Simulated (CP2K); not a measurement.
# C3H6BrN (SMILES C/C(N)=C/Br) at GFN1-xTB, part 2 of 2

CP2K 2026.2. Earlier steps stand in the parts before.

## Step 3: The distorted shape, same level

The input, gas.inp:

```
&FORCE_EVAL
  METHOD QUICKSTEP
  &DFT
    &QS
      METHOD XTB
      EPS_DEFAULT 1.0E-10
      &XTB
        GFN_TYPE 1
        CHECK_ATOMIC_CHARGES F
      &END XTB
    &END QS
    &POISSON
      PERIODIC NONE
      POISSON_SOLVER ANALYTIC
    &END POISSON
    &SCF
      SCF_GUESS ATOMIC
      EPS_SCF 1.0E-06
      MAX_SCF 80
      ADDED_MOS 2
      &DIAGONALIZATION
        ALGORITHM STANDARD
      &END DIAGONALIZATION
      &MIXING
        METHOD BROYDEN_MIXING
        ALPHA 0.4
        NBUFFER 8
      &END MIXING
      &SMEAR ON
        METHOD FERMI_DIRAC
        ELECTRONIC_TEMPERATURE [K] 300
      &END SMEAR
    &END SCF
    &PRINT
      &MOMENTS
        PERIODIC F
        REFERENCE COM
        MAX_MOMENT 1
      &END MOMENTS
      &MO ON
        ENERGIES T
        OCCUPATION_NUMBERS T
        NDIGITS 6
        &EACH
          QS_SCF 0
        &END EACH
        ADD_LAST NUMERIC
      &END MO
      &HIRSHFELD OFF
      &END HIRSHFELD
    &END PRINT
  &END DFT
  &SUBSYS
    &CELL
      ABC 11.7 11.9 11.8
      PERIODIC NONE
    &END CELL
    &COORD
      C     -1.176338    -0.157638     0.696330
      C      0.126073     0.034733    -0.045376
      N      0.969655     1.322398     0.236011
      C      0.784551    -0.980248    -0.836654
      Br     1.970202    -1.091407    -1.921544
      H     -1.761132     0.797410     0.431213
      H     -0.971439    -0.235225     1.842253
      H     -1.772017    -1.124649     0.502374
      H      0.356853     2.048943     0.506673
      H      1.714254     1.303858    -0.328334
      H     -0.281323    -1.850999    -1.001531
    &END COORD
    &TOPOLOGY
      &CENTER_COORDINATES
      &END CENTER_COORDINATES
    &END TOPOLOGY
  &END SUBSYS
  &PRINT
    &FORCES ON
    &END FORCES
  &END PRINT
&END FORCE_EVAL
&GLOBAL
  PROJECT gas
  RUN_TYPE ENERGY_FORCE
  PRINT_LEVEL MEDIUM
&END GLOBAL
```

On the command line:

```
$ OMP_NUM_THREADS=1 cp2k.psmp gas.inp > gas.out
```

The log of the run:

```text
CP2K| version string:                                       CP2K version 2026.2
 CP2K| Input file name                                                   gas.inp

 GLOBAL| Basis set file name                                           BASIS_SET
 GLOBAL| Potential file name                                           POTENTIAL
 GLOBAL| Coordinate file name                                      __STD_INPUT__
 GLOBAL| Method name                                                        CP2K
 GLOBAL| Project name                                                        gas
 GLOBAL| Run type                                                   ENERGY_FORCE
 GLOBAL| FFT library                                                       FFTW3
 GLOBAL| Diagonalization library                                       ScaLAPACK
 GLOBAL| Global print level                                               MEDIUM
 GLOBAL| Total number of message passing processes                             1
 GLOBAL| Number of threads for this process                                    1
 GLOBAL| CPU model name                                                  UNKNOWN

 CELL| Volume [angstrom^3]:                                          1642.914000
 CELL| Vector a [angstrom]:      11.700     0.000     0.000   |a| =    11.700000
 CELL| Vector b [angstrom]:       0.000    11.900     0.000   |b| =    11.900000
 CELL| Vector c [angstrom]:       0.000     0.000    11.800   |c| =    11.800000
 CELL| Angle (b,c), alpha [degree]:                                    90.000000
 CELL| Angle (a,c), beta  [degree]:                                    90.000000
 CELL| Angle (a,b), gamma [degree]:                                    90.000000
 CELL| Numerically orthorhombic:                                             YES
 CELL| Periodicity                                                          NONE

 GENERATE|  Preliminary Number of Bonds generated:                             0
 GENERATE|  Achieved consistency in connectivity generation.

 xTB| Parameter file                                             xTB1_parameters
 xTB| Basis expansion STO-NG                                                   6
 xTB| Basis expansion STO-NG for Hydrogen                                      4
 xTB| Repulsive pair potential accuracy                               0.1000E-09
 xTB| Repulsive enhancement factor                                      0.000000
 xTB| Halogen interaction potential                                            T
 xTB| Halogen interaction potential cutoff radius                         20.000
 xTB| Nonbonded interactions                                                   F
 xTB| vdW potential type:                                              DFTD3(BJ)
 xTB| D3 Dispersion: Parameter                                         dftd3.dat
 xTB| Huckel constants ks kp kd                        1.850     2.250     2.000
 xTB| Huckel constants ksp k2sh                                  2.080     2.850
 xTB| Mataga-Nishimoto exponent                                            2.000
 xTB| Repulsion potential exponent                                         1.500
 xTB| Coordination number scaling kcn(s) kcn(p) kc     0.006    -0.003    -0.005
 xTB| Electronegativity scaling                                           -0.007
 xTB| Halogen potential scaling kxr kx2                          1.300     0.440
 xTB| SCC mixer:                                                       AUTO
 xTB| tblite accuracy:                                                 1.000E+00
 xTB| tblite SCC mixer damping:                                            0.400
 xTB| tblite SCC mixer iterations:                                           250
 xTB| tblite SCC mixer memory:                                               250
 xTB| tblite SCC mixer solver:                                         GVD
 xTB| tblite SCC mixer omega0:                                         1.000E-02
 xTB| tblite SCC mixer min weight:                                     1.000E+00
 xTB| tblite SCC mixer max weight:                                     1.000E+05
 xTB| tblite SCC mixer weight factor:                                  1.000E-02

 vdW POTENTIAL|                                                   Pair Potential
 vdW POTENTIAL|          DFT-D3 (Version 3.1)
 vdW POTENTIAL|          Potential Form: S. Grimme et al, JCP 132: 154104 (2010)
 vdW POTENTIAL|          BJ Damping: S. Grimme et al, JCC 32: 1456 (2011)
 vdW POTENTIAL|          Cutoff Radius [Bohr]:                             15.00
 vdW POTENTIAL|          s6 Scaling Factor:                               1.0000
 vdW POTENTIAL|          a1 Damping Factor:                               0.6300
 vdW POTENTIAL|          s8 Scaling Factor:                               2.4000
 vdW POTENTIAL|          a2 Damping Factor:                               5.0000
 vdW POTENTIAL|          Cutoff for CN calculation:                   0.1000E-05

 ATOMIC KIND INFORMATION

  1. Atomic kind: C                                     Number of atoms:       3

     Orbital Basis Set                                             Carbon_STO-6G

       Number of orbital shell sets:                                           2
       Number of orbital shells:                                               2
       Number of primitive Cartesian functions:                               12
       Number of Cartesian basis functions:                                    4
       Number of spherical basis functions:                                    4
       Norm type:                                                              2

[... 121 lines left out ...]
  Step     Update method      Time    Convergence         Total energy    Change
[... 43 lines left out ...]
  *** SCF run converged in    41 steps ***

  Core Hamiltonian energy:                                    -16.72209469850827
  Repulsive potential energy:                                   0.20909051821370
  Electronic energy:                                            0.01767662623958
  DFTB3 3rd order energy:                                      -0.00017446350896
  Dispersion energy:                                           -0.00403792205330
  Correction for halogen bonding:                              -0.00000001972860
  Electronic entropic energy:                                  -0.00000000000000
  Fermi energy:                                                -0.29511533612267

  Total energy:                                               -16.49953993961725
  Total energy (extrapolated to T->0):                        -16.49953993961725

 MULLIKEN POPULATION ANALYSIS

  # Atom   Element   Kind        Atomic population                    Net charge
       1     C          1                 4.067299                     -0.067299
       2     C          1                 3.931445                      0.068555
       4     C          1                 3.984627                      0.015373
[... 7 lines of this table left out ...]
      11     H          4                 1.028555                     -0.028555
 # Total charge                          30.000000                      0.000000

 TB_DIPOLE| Dipole type                                             non-periodic
 TB_DIPOLE| Ref. Point [Bohr]      13.16160822       9.93142677       9.13301384
 TB_DIPOLE| Moment [a.u.]          -0.25677506       0.32746946       0.11376516
 TB_DIPOLE| Moment [Debye]         -0.65265704       0.83234427       0.28916216
 TB_DIPOLE| Derivative [a.u.]       0.00000000       0.00000000       0.00000000

 MO| EIGENVALUES AND OCCUPATION NUMBERS
 MO|
 MO|  Index      Eigenvalue [a.u.]        Eigenvalue [eV]             Occupation
 MO|      1              -0.752720             -20.482564               2.000000
 MO|      2              -0.736822             -20.049943               2.000000
 MO|      3              -0.641593             -17.458636               2.000000
[... 13 lines of this table left out ...]
 MO|     17              -0.197436              -5.372508               0.000000
 MO| Sum:                                                              30.000000
 MO| E(Fermi):           -0.295115 a.u.         -8.030497 eV
 MO| Band gap:            0.105643 a.u.          2.874704 eV

 ENERGY| Total FORCE_EVAL ( QS ) energy [hartree]            -16.499540151994683

 FORCES| Atomic forces [hartree/bohr]
 FORCES|   Atom     x               y               z               |f|
 FORCES|      1 -3.36524377E-03  7.61213076E-03  2.11751742E-02   2.27520856E-02
 FORCES|      2  8.20085710E-02 -4.11644978E-03 -2.67553110E-02   8.63608565E-02
 FORCES|      3 -1.04893278E-01 -9.26825300E-02  4.32973209E-02   1.46517265E-01
[... 8 lines of this table left out ...]
 FORCES| Sum    -1.04083409E-16 -2.28983499E-16 -2.42861287E-16
 FORCES| Total atomic force                                       3.49640391E-16

 MEMORY| Estimated peak process memory [MiB]                                 152

 -------------------------------------------------------------------------------
 ----                             MULTIGRID INFO                            ----
 -------------------------------------------------------------------------------
 total grid count     :          3422              cutoff [a.u.]            1.00

 -------------------------------------------------------------------------------
 -                                                                             -
 -                                T I M I N G                                  -
 -                                                                             -
 -------------------------------------------------------------------------------
 SUBROUTINE                       CALLS  ASD         SELF TIME        TOTAL TIME
                                MAXIMUM       AVERAGE  MAXIMUM  AVERAGE  MAXIMUM
 CP2K                                 1  1.0    0.004    0.004    0.143    0.143
 qs_init_subsys                       1  2.0    0.002    0.002    0.075    0.075
 qs_dispersion_pairpot_init           1  3.0    0.068    0.068    0.068    0.068
 qs_forces                            1  2.0    0.000    0.000    0.063    0.063
 qs_energies                          1  3.0    0.000    0.000    0.061    0.061
 scf_env_do_scf                       1  4.0    0.000    0.000    0.056    0.056
 scf_env_do_scf_inner_loop           41  5.0    0.002    0.002    0.056    0.056
 qs_scf_new_mos                      41  6.0    0.000    0.000    0.043    0.043
 cp_dbcsr_plus_fm_fm_t               43  8.0    0.000    0.000    0.026    0.026
 calculate_dm_sparse                 42  7.0    0.000    0.000    0.026    0.026
 dbcsr_multiply_generic              43  9.0    0.001    0.001    0.020    0.020
 eigensolver                         42  7.0    0.002    0.002    0.012    0.012
 make_m2s                            86 10.0    0.001    0.001    0.010    0.010
 qs_ks_update_qs_env                 41  6.0    0.000    0.000    0.008    0.008
 cp_fm_syevd                         42  8.0    0.008    0.008    0.008    0.008
 -------------------------------------------------------------------------------

 -------------------------------------------------------------------------------
```

It took 0.38 s on 1 thread of Arm Neoverse V1, shared host.

## Step 4: What came out

What follows sums up all 2 parts.

At GFN1-xTB:

| quantity | value |
| --- | --- |
| first shape: total energy | -16.63219 Eh |
| first shape: dipole moment (from atomic charges alone) | 1.91 D |
| first shape: HOMO energy | -10.01 eV |
| first shape: LUMO energy | -6.13 eV |
| first shape: HOMO–LUMO gap | 3.88 eV |
| first shape: dispersion energy | -10.54 kJ/mol |
| first shape: largest force on an atom | 4.486 eV/Å |
| distorted shape: total energy | -16.49954 Eh |
| distorted shape: dipole moment (from atomic charges alone) | 1.10 D |
| distorted shape: HOMO energy | -10.01 eV |
| distorted shape: LUMO energy | -7.13 eV |
| distorted shape: HOMO–LUMO gap | 2.87 eV |
| distorted shape: dispersion energy | -10.60 kJ/mol |
| distorted shape: largest force on an atom | 20.080 eV/Å |
| energy change with the atoms displaced | 3.610 eV |

In words: With the atoms displaced the energy rises by 3.61 eV (348 kJ/mol). The first shape isn't relaxed at this level, so the change isn't measured from a minimum. The largest force (first shape) is 4.49 eV/Å: the shape isn't a stationary point for this species at this level. The dipole (first shape) comes from point charges on the atoms alone, without atomic dipoles, so it is partial. The dipole (distorted shape) comes from point charges on the atoms alone, without atomic dipoles, so it is partial.
